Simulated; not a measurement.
# AcSb (PtS type): from the first guess to the electronic structure, part 3 of 3

Task: find the zero-pressure cell of AcSb (PtS type) and describe its electrons. The cell was built by placing the elements on the sites of a structure type; the runs don't test whether it is the stable form.

DFT PBE, scalar-relativistic, plane waves, PAW. The steps go on from the part before.

**11. The electronic structure**

Input file input.yaml:

```yaml
crystal:
  lattice:
    - [5.7550197614, 0.0, 0.0]
    - [0.0, 5.7550197614, 0.0]
    - [0.0, 0.0, 6.4537986233]
  atoms:
    - { symbol: Ac, position: [0.0, 0.5, 0.0] }
    - { symbol: Ac, position: [0.5, 0.0, 0.5] }
    - { symbol: Sb, position: [0.0, 0.0, 0.25] }
    - { symbol: Sb, position: [0.0, 0.0, 0.75] }
basis:
  ecutwfc: 600
  ecutrho_ratio: 5
kpoints:
  mp_grid: { grid: [6, 6, 6] }
  band_path:
    path:
      - [[0.0, 0.0, 0.0], [0.0, 0.5, 0.0], [0.5, 0.5, 0.0], [0.0, 0.0, 0.0], [0.0, 0.0, 0.5], [0.0, 0.5, 0.5], [0.5, 0.5, 0.5], [0.0, 0.0, 0.5]]
      - [[0.0, 0.5, 0.0], [0.0, 0.5, 0.5]]
      - [[0.5, 0.5, 0.0], [0.5, 0.5, 0.5]]
    npoints: 14
hamiltonian:
  xc: pbe
scf:
  occupations: { method: gaussian, width: 0.05 }
  n_extra_bands: 21
output:
  forces: true
  stress: true
  eigenvalues: true
  populations: true
  hubbard: { sites: [{ species: Ac, l: f }] }
  dos: { projected: true, de: 0.02, nscf_kmesh: { grid: [9, 9, 9] } }
  bader: true
  write_density: true
  write_potential: true
  elf: true
  volumetric_format: npy
```

Started as:

```sh
$ dft run input.yaml --threads 2 --pin off --max-ram 3072MiB --backend cpu --events-out ev --progress --plain --runs-dir out
```

The program printed:

```text
Warning: RAYON_NUM_THREADS=2 ignored (pool sized by the plan → 2); use --threads N
Ac: projections on atomic orbitals take those of the free atom [Xe 4f14] 5d10 5f0 6s2 6p6 6d1 7s2, of charge +0.00 (hamiltonian.pseudopotentials.projection_atoms); the dataset's partial waves leave at most 8.6e-6 of an orbital's norm unspanned inside its sphere
scf.n_extra_bands = 21 over 36 filled bands (N_el = 72.0): the run solves 57 bands
Engine: dft, x86_64-unknown-linux-gnu
Pseudopotentials: kind: paw
Pseudopotential: Ac, paw, valence charge 21, recommended cutoff 590 eV (normal), Ac.paw
Pseudopotential: Sb, paw, valence charge 15, recommended cutoff 420 eV (normal), Sb.paw
Functional definition: PBE
  parameter kappa = 0.804
  parameter beta = 0.06672455060314922
  exchange = pbe_x(kappa = kappa, mu = beta*pi^2/3)
  correlation = pbe_c(beta = beta)
Crystal: 4 atoms, lattice volume = 213.751 Å³
Basis set: ecut = 600 eV, 7125 PW (Γ), exchange–correlation on 108×108×120 points (8 copies of the dense FFT grid, shifted against one another)
Bands: 57, of which v1, the nominal top of the filled ones, is band 36 counted from 1 (35 counted from 0)
Symmetry: 16 space group operations
Space group: P42/mmc (ITA 131), of the structure as read, at distance tolerance 6.0e-5 Å
k-points: 40 of 216
Non-local potential: Ac, projectors of the file, l = 0: 3, l = 1: 3, l = 2: 3, l = 3: 3
Non-local potential: Sb, projectors of the file, l = 0: 2, l = 1: 2, l = 2: 2, l = 3: 2
PAW form: soft (Blöchl's): semilocal exchange-correlation on the pseudo side does not see the compensation charge
PAW one-centre angular grid: Ac, 590 points (default); XC on 64 Gauss nodes
PAW one-centre angular grid: Sb, 590 points (default); XC on 64 Gauss nodes
Initial density: superposition of atomic densities (chi_scale 0.1, normalization cell, long waves kept (reshape's long-wave potential 0.00 eV rms))
Initial wavefunctions: pseudopotential atomic-orbital guess
Functional: x = pbe(κ = 0.804, μ = 0.2195149727645171), c = pbe(β = 0.06672455060314922)
SCF iter   1: F=—  HF=-45040.895546 eV  |F-HF|=—  |Δ(HF+E_count)|=         —  Δρ=3.38e-2  dr2=4.49e0  ethr=3.10e-3  ⟨swp⟩=10.3  Hψ=13829  notcnv=0  defer=91
preconditioner: auto → LDOS  [metal: Δε(μ)=0.009 eV  Ē_g=5.620 eV  σ=0.050 eV  W_gap=0.10  n_scr=40 (ndim 8)  ℏωp=10.2 eV  f_vac=0.089  D(μ)=5.09/eV (n_scr^D=28)  β→1.0]
SCF iter   2: F=—  HF=-45040.211812 eV  |F-HF|=—  |Δ(HF+E_count)|=   6.84e-1  Δρ=2.76e-2  dr2=3.25e0  ethr=3.10e-3  ⟨swp⟩=4.6  Hψ=5121  notcnv=0  defer=536
SCF iter   3: F=—  HF=-45039.360521 eV  |F-HF|=—  |Δ(HF+E_count)|=   8.51e-1  Δρ=3.45e-3  dr2=2.88e-2  ethr=3.10e-3  ⟨swp⟩=3.1  Hψ=4091  notcnv=0  defer=536
SCF iter   4: F=—  HF=-45039.375499 eV  |F-HF|=—  |Δ(HF+E_count)|=   1.50e-2  Δρ=1.40e-3  dr2=5.86e-3  ethr=3.99e-5  ⟨swp⟩=3.0  Hψ=3273  notcnv=0  defer=538
SCF iter   5: F=—  HF=-45039.375509 eV  |F-HF|=—  |Δ(HF+E_count)|=   9.92e-6  Δρ=4.43e-4  dr2=5.04e-4  ethr=8.15e-6  ⟨swp⟩=2.0  Hψ=3155  notcnv=0  defer=538
SCF iter   6: F=—  HF=-45039.375766 eV  |F-HF|=—  |Δ(HF+E_count)|=   2.57e-4  Δρ=1.45e-4  dr2=7.19e-5  ethr=7.00e-7  ⟨swp⟩=2.1  Hψ=2914  notcnv=0  defer=538
SCF iter   7: F=—  HF=-45039.375827 eV  |F-HF|=—  |Δ(HF+E_count)|=   6.09e-5  Δρ=4.64e-5  dr2=1.61e-5  ethr=9.99e-8  ⟨swp⟩=2.8  Hψ=3432  notcnv=0  defer=538
SCF iter   8: F=—  HF=-45039.375827 eV  |F-HF|=—  |Δ(HF+E_count)|=   5.74e-8  Δρ=1.24e-5  dr2=1.45e-6  ethr=2.23e-8  ⟨swp⟩=2.0  Hψ=1972  notcnv=0  defer=538
SCF iter   9: F=-45039.375827 eV  HF=-45039.375827 eV  |F-HF|=1.83e-9  |Δ(HF+E_count)|=   2.38e-7  Δρ=3.00e-6  dr2=1.93e-8  ethr=1.39e-10  ⟨swp⟩=18.0  Hψ=21482  notcnv=0
SCF 1 converged in 9 iterations: F = -45039.375827 eV  dr2 = 1.93e-8
NSCF: frozen V_eff on 129 k-points
NSCF: frozen V_eff on 75 k-points
SCF converged after 9 iterations
Free energy (F): -45039.375827 eV
Harris-Foulkes:  -45039.375827 eV  (|F-HF|=1.83e-9)
Internal energy: -45039.372016 eV  (E = F + TS)
E sigma→0 (E₀):  -45039.373921 eV
Entropy (-TS):   -0.003811 eV (-0.953 meV/atom)
Fermi energy:    7.412296 eV
--- Per-component energies (eV) ---
  E_band       = -1945.369715
  E_kinetic    = 1203.279051
  E_local      = -12725.756277  (includes V_loc(G=0)·N_el)
  E_nonlocal   = 1986.856406
  E_hartree    = 5045.163636
  E_xc         = -1509.739419
  E_vxc        = -633.453729  (∫ρ·V_xc dr)
  E_paw        = -32454.626378  (= ΣΔE_a)
  E_vpaw       = -1866.628447  (= ΣTr[D̂ρ^β])
  E_aug_tail   = 0.001322  (compensation charges beyond the density's cutoff)
  E_ewald      = -6584.550356
  E_smearing   = -0.003811  (= −TS)
  E_closure    = -0.000000  (closes the sum)
  Σ components = -45039.375827   (vs F -45039.375827, Δ=0.00e0)
--- Forces (eV/Å), atoms counted from 1 ---
  atom   1  Ac     0.00000000     0.00000000     0.00000000
  atom   2  Ac     0.00000000     0.00000000     0.00000000
  atom   3  Sb     0.00000000     0.00000000     0.00000000
  atom   4  Sb     0.00000000     0.00000000     0.00000000
  max |Σ_I F_I| component: 1.77e-28 eV/Å
--- Stress (GPa, compression-positive) ---
       -0.002417       0.000000       0.000000
        0.000000      -0.002417       0.000000
        0.000000       0.000000       0.004999
  P = ⅓ Tr σ = 0.0001 GPa (0.001 kbar)
--- Band table (eV; the first three rows and the last of 40) ---
  k-point 0: bands = ["-68.2744", "-68.2744", "-68.2739", "-68.2739", "-68.2277", "-68.2277", "-68.1867", "-68.1867", "-68.1820", "-68.1820", "-28.9617", "-28.9590", "-21.1545", "-21.0881", "-21.0881", "-21.0507", "-21.0507", "-21.0395", "-20.9604", "-20.9598", "-20.9458", "-20.9423", "-8.7365", "-8.6865", "-8.6865", "-8.6123", "-8.6082", "-8.6082", "-2.7387", "-0.0787", "2.9279", "5.4031", "5.4031", "5.7838", "5.7838", "5.8810", "7.7473", "8.2785", "9.3275", "9.5628", "9.6543", "9.6543", "9.8727", "10.0486", "10.2104", "10.6575", "10.6575", "10.7958", "11.0500", "11.0500", "11.4706", "11.6165", "11.6165", "11.7714", "11.7857", "11.7857", "11.8094"]
  k-point 1: bands = ["-68.2744", "-68.2744", "-68.2739", "-68.2739", "-68.2277", "-68.2277", "-68.1867", "-68.1867", "-68.1820", "-68.1820", "-28.9615", "-28.9592", "-21.1468", "-21.0856", "-21.0856", "-21.0532", "-21.0532", "-21.0472", "-20.9603", "-20.9599", "-20.9455", "-20.9425", "-8.7299", "-8.6825", "-8.6825", "-8.6225", "-8.6119", "-8.6119", "-2.6301", "-0.4475", "3.4733", "5.1997", "5.1997", "6.0000", "6.0234", "6.0234", "7.7840", "8.3437", "8.9828", "9.0170", "9.5865", "9.5865", "9.6434", "9.8853", "10.7123", "10.8553", "10.8553", "10.9882", "11.0587", "11.0587", "11.3753", "11.5522", "11.5522", "11.6827", "11.7769", "11.7769", "11.7831"]
  k-point 2: bands = ["-68.2744", "-68.2744", "-68.2739", "-68.2739", "-68.2277", "-68.2277", "-68.1867", "-68.1867", "-68.1820", "-68.1820", "-28.9610", "-28.9597", "-21.1258", "-21.0789", "-21.0789", "-21.0683", "-21.0599", "-21.0599", "-20.9602", "-20.9600", "-20.9449", "-20.9431", "-8.7106", "-8.6731", "-8.6731", "-8.6488", "-8.6210", "-8.6210", "-2.3110", "-1.1431", "4.6893", "4.9839", "4.9839", "6.3104", "6.3104", "6.3463", "7.5020", "7.7435", "8.5355", "8.8652", "9.2315", "9.5375", "9.5375", "9.7370", "10.9817", "10.9817", "11.1232", "11.2897", "11.2897", "11.2962", "11.3760", "11.4128", "11.4128", "11.4530", "11.6986", "11.7473", "11.7473"]
  k-point 39: bands = ["-68.2744", "-68.2744", "-68.2739", "-68.2739", "-68.2277", "-68.2277", "-68.1867", "-68.1867", "-68.1820", "-68.1820", "-28.9599", "-28.9599", "-21.0970", "-21.0970", "-21.0684", "-21.0684", "-21.0678", "-21.0678", "-20.9616", "-20.9616", "-20.9441", "-20.9441", "-8.7355", "-8.7355", "-8.6765", "-8.6765", "-8.6659", "-8.6659", "-1.3132", "-1.3132", "4.6611", "4.6611", "5.2168", "5.2168", "6.4421", "6.4421", "7.5653", "7.5653", "8.9445", "8.9445", "9.5652", "9.5652", "9.8332", "9.8332", "10.4651", "10.4651", "10.9153", "10.9153", "11.2748", "11.2748", "11.4129", "11.4129", "11.6219", "11.6219", "11.7134", "11.7134", "11.9151"]
--- Löwdin populations: 4 sites ---
  site symbol       q [e]
     0     Ac     20.8259
     1     Ac     20.8259
     2     Sb     15.1087
     3     Sb     15.1087
  spilling = 0.001818 (of n_electrons = 72.000000)
--- Bader charges: 4 sites ---
  site symbol  charge [e]  shift [e]
     0     Ac      1.3059     0.0000
     1     Ac      1.3059     0.0000
     2     Sb     -1.3059     0.0000
     3     Sb     -1.3059     0.0000
  estimated error of the sums over rays = 5.1e-4 e
--- Occupation matrices: 2 shells (Löwdin-built; ε = 2.00e-2, provisional) ---
  Ac0 f_5F: site group D2h (mmm)
  Ac0 f_5F -      Tr n = 0.1510  λ = 0.004 0.005 0.015 0.024 0.026 0.031 0.047  [7× z3 0.14 B2u(0.29)]
  Ac1 f_5F: site group D2h (mmm)
  Ac1 f_5F -      Tr n = 0.1510  λ = 0.004 0.005 0.015 0.024 0.026 0.031 0.047  [7× z3 0.14 B2u(0.29)]
  Tr n, λ and their labels are of the run-group-symmetrised matrices; stabiliser: 32 of 32 elements of G0×{1,Θ} (closed), max defect 1.1e-16 at τ = 4.2e-3
```

It took 86 s on 2 threads of Intel Xeon Platinum 8488C (Sapphire Rapids), shared host; peak memory 2 GiB.

This gives: volume 53.438 Å³/atom, pressure 0.00 GPa, a metal on this mesh.

Levels next to the Fermi level at the named points, in eV from the Fermi level:

| point | filled | empty |
| --- | --- | --- |
| Γ | -1.63 -1.63 -1.53 | 0.34 0.87 1.92 |
| X | -1.88 -0.92 -0.18 | 0.40 0.66 0.84 |
| M | -3.38 -0.54 -0.54 | 0.10 0.45 0.45 |
| Z | -0.99 -0.53 -0.53 | 1.43 1.43 1.95 |
| R | -0.70 -0.63 -0.18 | 0.34 1.58 1.60 |
| A | -2.19 -0.97 -0.97 | 0.15 0.15 1.53 |

Bands that cross the Fermi level on the path (counted from 0), with the number of crossings: 35: 3, 36: 4, 37: 3.

States per cell in windows of 1 eV (zero at the Fermi level), total and by projection:

| from | to | total | Ac 5f | Ac 6d | Sb 5p | Ac 7s |
| --- | --- | --- | --- | --- | --- | --- |
| -7 | -6 | 0.00 | 0.00 | 0.00 | 0.00 | 0.00 |
| -6 | -5 | 0.00 | 0.00 | 0.00 | 0.00 | 0.00 |
| -5 | -4 | 0.16 | 0.00 | 0.03 | 0.11 | 0.01 |
| -4 | -3 | 1.64 | 0.05 | 0.24 | 1.07 | 0.21 |
| -3 | -2 | 4.07 | 0.12 | 0.99 | 2.49 | 0.32 |
| -2 | -1 | 3.76 | 0.18 | 0.87 | 2.38 | 0.16 |
| -1 | 0 | 2.25 | 0.11 | 0.98 | 0.70 | 0.36 |
| 0 | 1 | 4.40 | 0.24 | 3.28 | 0.37 | 0.23 |
| 1 | 2 | 5.40 | 0.64 | 3.62 | 0.48 | 0.41 |
| 2 | 3 | 6.68 | 0.91 | 4.41 | 0.43 | 0.57 |
| 3 | 4 | 12.16 | 8.46 | 1.71 | 0.28 | 0.28 |

Below -7 eV the file holds 4.0 more states, down to its end at -10 eV.

The projection uses the shells of the potentials' files: it has no valence p orbitals on Ac, so such weight is missing from the shares.

Density in a lattice plane of the grid's cell (edges 5.76 and 6.45 Å, at 0.000 of the third edge), which holds Ac and Sb.

Ten even steps from ' ' (-0.67 e/Å³) to '@' (23.11 e/Å³):
```
                                            
                                            
....                                      ..
++--..                                  ..--
@@**::                                  ::**
++--..                                  ..--
....                                      ..
                  ..........                
                  ::==::==::                
                  ==--@@--==                
                  ::==::==::                
                  ..........                
....                                      ..
++--..                                  ..--
@@**::                                  ::**
++--..                                  ..--
....                                      ..
                                            
                                            
                                            
```
Columns run along the first of these edges and rows up along the second, over one cell in 22 and 20 even steps from the bottom left corner. Atoms in the plane (fractional): Ac at (0.50, 0.50), Sb at (0.00, 0.25), Sb at (0.00, 0.75).

ELF in the same plane.

Ten even steps from '0' (0.00) to '9' (0.71):
```
5555432110000011234555
4456765421000124567654
2345788631000136887543
0024699731000137996420
0014699521111125996410
0024797324565423797420
2345774468999864477543
4457743699878996347754
5666424896101698424666
6554324894000498423455
5666424896101698424666
4457743699878996347754
2345774468999864477543
0024797324565423797420
0014699521111125996410
0024699731000137996420
2345788631000136887543
4456765421000124567654
5555432110000011234555
5554321100000001123455
```
Columns run along the first of these edges and rows up along the second, over one cell in 22 and 20 even steps from the bottom left corner. Atoms in the plane (fractional): Ac at (0.50, 0.50), Sb at (0.00, 0.25), Sb at (0.00, 0.75).

Both are smooth fields of the valence electrons: close to the nuclei they are not physical.

Maxima of ELF outside the ion cores: 0.75 beside Sb, off the lines to its neighbours, 1.6 Å from Sb; 0.62 between the atoms, 2.8 Å from Ac.

**12. Summary of results**

This closing draws on all 3 parts. Changes of volume or cell count from the first structure of part 1.

| quantity | value |
| --- | --- |
| space group | P4_2/mmc (No. 131) |
| conventional cell | a = 5.755 Å, b = 5.755 Å, c = 6.454 Å, α = 90.00°, β = 90.00°, γ = 90.00° |
| volume | 53.438 Å³/atom |
| pressure | 0.00 GPa |
| gap | none (metal) |
| states at the Fermi level | about 3.4 (mean within 0.5 eV; 2.6 at the level itself) per eV per cell |
| Bader charges | Ac +1.31; Sb -1.31 e |
| highest ELF outside the cores | 0.75, about 1.6 Å from Sb |

What this shows: Over the 8 runs shown the cell moved from 59.27 to 53.44 Å³/atom, a change of -9.8 %, where the pressure is zero within 0.01 GPa. It comes out metallic; the largest share of the states at the Fermi level is Ac 6d (71 % of the projected weight). The Bader partition leaves Ac most positive, at +1.31 e. Spin–orbit coupling is left out, though the cell holds Ac; in elements this heavy it can shift levels and gaps by tenths of an eV.
